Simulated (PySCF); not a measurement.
# C₉H₈: reorganisation energies

Wanted: reorganisation energies for C₉H₈ (`C#CC1=C(C#CCC)C1`).

Programs: PySCF 2.14.0, with routines of our own; each step states its level. All values are computed. Atoms count from 0.

### Step 1. The starting structure

17 atoms, charge 0, multiplicity 1; geometry from: GFN2-xTB.

### Step 2. Relaxing the molecule at HF/def2-SV(P)

What the job is given:

```
{"job": {"xc": "HF", "basis": "def2-SV(P)", "grid": 1, "kind": "geom"}, "charge": 0, "multiplicity": 1}
C      3.474926    -2.661083    -0.761791
C      2.543489    -2.297112    -0.088318
C      1.490261    -1.913163     0.700705
C      0.483301    -1.104878     0.982923
C     -0.301384    -0.014415     0.713041
C     -1.024111     0.935573     0.524577
C     -1.851990     2.084275     0.235021
C     -1.653676     2.566139    -1.203264
C      0.703616    -2.243968     1.939132
H      4.281615    -2.962808    -1.359222
H     -2.901223     1.817399     0.399090
H     -1.596694     2.886960     0.934863
H     -2.277070     3.436432    -1.396948
H     -1.922036     1.780121    -1.905928
H     -0.613674     2.836302    -1.373426
H      1.134898    -2.044336     2.915151
H      0.022753    -3.089406     1.927763
```

The run is started by

```bash
OMP_NUM_THREADS=1 python excited_run.py task.json out
```

This one command runs all jobs of the session in turn.

Standard output:

```text
step   0  E = -344.97793695  max force = 0.061666
step   1  E = -344.98382836  max force = 0.009717
step   2  E = -344.98416352  max force = 0.002969
step   3  E = -344.98429730  max force = 0.002396
step   4  E = -344.98433073  max force = 0.001181
step   5  E = -344.98433679  max force = 0.000186
optimisation converged
```

Wall time 32 s (1 thread of AMD EPYC 7R43, shared host); peak memory 0.53 GiB.

The steps of the relaxation:

```tsv
step	energy from step 0 (eV)	largest force component (eV/Å)
0	0.0000	3.1710
1	-0.1603	0.4997
2	-0.1694	0.1527
3	-0.1731	0.1232
4	-0.1740	0.0607
5	-0.1741	0.0096
```

Close pairs (by a distance rule), those that changed most:

```tsv
bond	before (Å)	after (Å)	change (Å)
C1–C2	1.371	1.415	+0.044
C3–C4	1.370	1.414	+0.043
C2–C3	1.322	1.288	-0.033
C5–C6	1.445	1.473	+0.027
C0–H9	1.048	1.065	+0.017
C4–C5	1.208	1.195	-0.014
C0–C1	1.206	1.193	-0.013
C2–C8	1.504	1.493	-0.011
```

The end geometry stands in the next job.

```tsv
at the end point	value
point group (found at 0.08 Å tolerance)	C1
rotational constants (GHz, main isotopes)	3.465, 0.637, 0.545
dipole moment (D)	1.32
```

### Step 3. Relaxation after adding or removing an electron (C₉H₈+ (doublet)): UKS HF/def2-SV(P)

What the job is given:

```
{"job": {"kind": "ionopt", "ions": [1], "xc": "HF", "basis": "def2-SV(P)", "grid": 1}, "charge": 1, "multiplicity": 2}
C      3.465953    -2.629323    -0.783366
C      2.551877    -2.305325    -0.088466
C      1.473967    -1.944079     0.753473
C      0.490534    -1.160424     1.034378
C     -0.306230    -0.032189     0.733508
C     -0.993669     0.916749     0.501194
C     -1.834024     2.088383     0.201786
C     -1.668384     2.603302    -1.230553
C      0.709866    -2.289279     1.989280
H      4.280957    -2.914181    -1.407344
H     -2.878189     1.822794     0.386243
H     -1.587412     2.879907     0.914482
H     -2.310360     3.472700    -1.393947
H     -1.941777     1.834589    -1.956474
H     -0.634935     2.899424    -1.422507
H      1.146899    -2.090137     2.969403
H      0.027576    -3.141160     1.982268
```

Level: UKS HF/def2-SV(P) geometry optimisation of the ion from the geometry of its parent, gas phase.

Standard output:

```text
step       E/Eh        max force   <S^2>
  0    -344.70077305   0.124144   0.9433
  1    -344.71585281   0.030977   1.0382
  2    -344.71849735   0.012850   1.0305
  3    -344.71936587   0.003463   1.0232
  4    -344.71944894   0.002436   1.0243
  5    -344.71948008   0.000906   1.0255
  6    -344.71948854   0.000449   1.0256
optimisation converged
```

It took 66 s on 1 thread of AMD EPYC 7R43, shared host; peak memory 0.57 GiB.

In short:

```tsv
quantity	value
geometry moved (RMSD)	0.058 Å
⟨S²⟩	1.026
```

Bonds of the start that changed most:

```tsv
bond	start (Å)	end (Å)
C2–C3	1.288	1.357
C3–C4	1.414	1.357
C1–C2	1.415	1.370
C4–C5	1.195	1.218
C0–C1	1.193	1.215
C8–C2	1.493	1.480
```

Mulliken spin populations:

C0 0.90; C1 -0.72; C2 0.56; C3 0.12; C4 -0.32; C5 0.59; C6 -0.06; C7 0.01; C8 -0.19; H9 -0.06; H10 0.02; H11 0.02; H12 0.00; H13 0.00; H14 0.00; H15 0.07; H16 0.07

### Step 4. Relaxation after adding or removing an electron (C₉H₈− (doublet)): UKS HF/def2-SV(P)

Settings changed since step 3:

```diff
@@ -1,2 +1,2 @@
-{"job": {"kind": "ionopt", "ions": [1], "xc": "HF", "basis": "def2-SV(P)", "grid": 1}, "charge": 1, "multiplicity": 2}
+{"job": {"kind": "ionopt", "ions": [-1], "xc": "HF", "basis": "def2-SV(P)", "grid": 1}, "charge": -1, "multiplicity": 2}
 C      3.465953    -2.629323    -0.783366
```

With the program's defaults for keys left out, this is: UKS HF/def2-SV(P) geometry optimisation of the ion from the geometry of its parent, gas phase.

Standard output:

```text
step       E/Eh        max force   <S^2>
  0    -344.93391775   0.118821   0.8690
  1    -344.95216451   0.016395   0.9490
  2    -344.95283207   0.004030   0.9450
  3    -344.95302565   0.002223   0.9412
  4    -344.95307869   0.001590   0.9412
  5    -344.95310279   0.000712   0.9419
  6    -344.95311596   0.000862   0.9426
  7    -344.95314741   0.001403   0.9449
  8    -344.95331750   0.007738   0.9713
  9    -344.95335357   0.011939   1.0078
 10    -344.95396417   0.008622   1.0071
 11    -344.95473342   0.008272   1.0473
 12    -344.95491051   0.006301   1.0256
 13    -344.95502683   0.002298   1.0264
 14    -344.95508203   0.001563   1.0246
 15    -344.95511906   0.002498   1.0215
 16    -344.95518862   0.002805   1.0160
 17    -344.95523045   0.001486   1.0147
 18    -344.95526284   0.001176   1.0145
 19    -344.95528103   0.001145   1.0144
 20    -344.95529428   0.000769   1.0136
 21    -344.95530471   0.000708   1.0122
 22    -344.95531449   0.000661   1.0107
 23    -344.95532132   0.000681   1.0102
 24    -344.95532638   0.000265   1.0102
optimisation converged
```

Run time: 3.3 min. Hardware: 1 thread of AMD EPYC 7R43, shared host; peak memory 0.68 GiB.

In short:

```tsv
quantity	value
geometry moved (RMSD)	0.307 Å
⟨S²⟩	1.010
```

Bonds of the start that changed most:

```tsv
bond	start (Å)	end (Å)
C2–C3	1.288	1.359
C0–C1	1.193	1.248
C1–C2	1.415	1.360
C3–C4	1.414	1.382
C4–C5	1.195	1.217
C0–H9	1.065	1.078
```

### Step 5. Reorganisation energies: UKS HF/def2-SV(P)

Settings changed since step 4:

```diff
@@ -1,2 +1,2 @@
-{"job": {"kind": "ionopt", "ions": [-1], "xc": "HF", "basis": "def2-SV(P)", "grid": 1}, "charge": -1, "multiplicity": 2}
+{"job": {"kind": "reorg", "ions": [1, -1], "xc": "HF", "basis": "def2-SV(P)", "grid": 1}, "charge": 0, "multiplicity": 1}
 C      3.465953    -2.629323    -0.783366
```

Level: UKS HF/def2-SV(P) four-point reorganisation energy, gas phase.

Standard output:

```text
final grid: 66400 points
cycle   1  E = -344.8693866586  dE =  2.540e+00  |g| = 5.331e-01  |ddm| = 4.520e+00
cycle   2  E = -344.9726792551  dE = -1.033e-01  |g| = 1.805e-01  |ddm| = 9.829e-01
cycle   3  E = -344.9821409861  dE = -9.462e-03  |g| = 8.249e-02  |ddm| = 4.115e-01
cycle   4  E = -344.9841983928  dE = -2.057e-03  |g| = 2.124e-02  |ddm| = 1.524e-01
cycle   5  E = -344.9843228405  dE = -1.244e-04  |g| = 5.685e-03  |ddm| = 2.921e-02
cycle   6  E = -344.9843353848  dE = -1.254e-05  |g| = 1.375e-03  |ddm| = 1.062e-02
cycle   7  E = -344.9843366534  dE = -1.269e-06  |g| = 4.156e-04  |ddm| = 3.547e-03
cycle   8  E = -344.9843367715  dE = -1.181e-07  |g| = 1.257e-04  |ddm| = 1.085e-03
cycle   9  E = -344.9843367854  dE = -1.392e-08  |g| = 5.556e-05  |ddm| = 3.272e-04
cycle  10  E = -344.9843367891  dE = -3.688e-09  |g| = 3.062e-05  |ddm| = 1.455e-04
cycle  11  E = -344.9843367906  dE = -1.507e-09  |g| = 1.660e-05  |ddm| = 1.028e-04
cycle  12  E = -344.9843367910  dE = -3.729e-10  |g| = 6.911e-06  |ddm| = 5.707e-05
converged SCF energy = -344.9843367910

hole transfer: vertical 7.5328 eV, relaxation of the ion converged
  adiabatic 7.2069 eV, lambda(ion) 0.3260, lambda(parent) 0.3416, total 0.6675 eV

electron transfer: vertical -1.1825 eV, relaxation of the ion converged
  adiabatic -0.7894 eV, lambda(ion) 0.3931, lambda(parent) 0.8190, total 1.2121 eV
```

Wall time 2.8 s (1 thread of AMD EPYC 7R43, shared host); peak memory 0.62 GiB.

### Step 6. What came out

| quantity | value |
| --- | --- |
| point group | C1 |
| rotational constants (main isotopes) | 3.46, 0.64, 0.55 GHz |
| geometry moved (RMSD) (step 3, UKS HF/def2-SV(P)) | 0.058 Å |
| geometry moved (RMSD) (step 4, UKS HF/def2-SV(P)) | 0.307 Å |
| hole reorganisation energy (step 5, UKS HF/def2-SV(P)) | 0.6675 eV |
| electron reorganisation energy (step 5, UKS HF/def2-SV(P)) | 1.2121 eV (the anion is unbound at the neutral's geometry) |

**Reading.** The optimisation took 5 steps and gained 0.174 eV; among the close pairs (by a distance rule), C1–C2 changed most, from 1.371 to 1.415 Å. No frequency check was run at this level, so the end point may be a saddle. In steps 3, 4 the state is spin-contaminated. In step 3 (relaxation after adding or removing an electron), among the bonds C2–C3 changes most, from 1.288 to 1.357 Å. The extra electron is unbound or barely bound here, so the anion's values hang on the basis. In step 4 (relaxation after adding or removing an electron), among the bonds C2–C3 changes most, from 1.288 to 1.359 Å. The atoms move far more than that, so angles or torsions carry the main change. In step 5 the cation is spin-contaminated. In step 5 the anion is spin-contaminated.
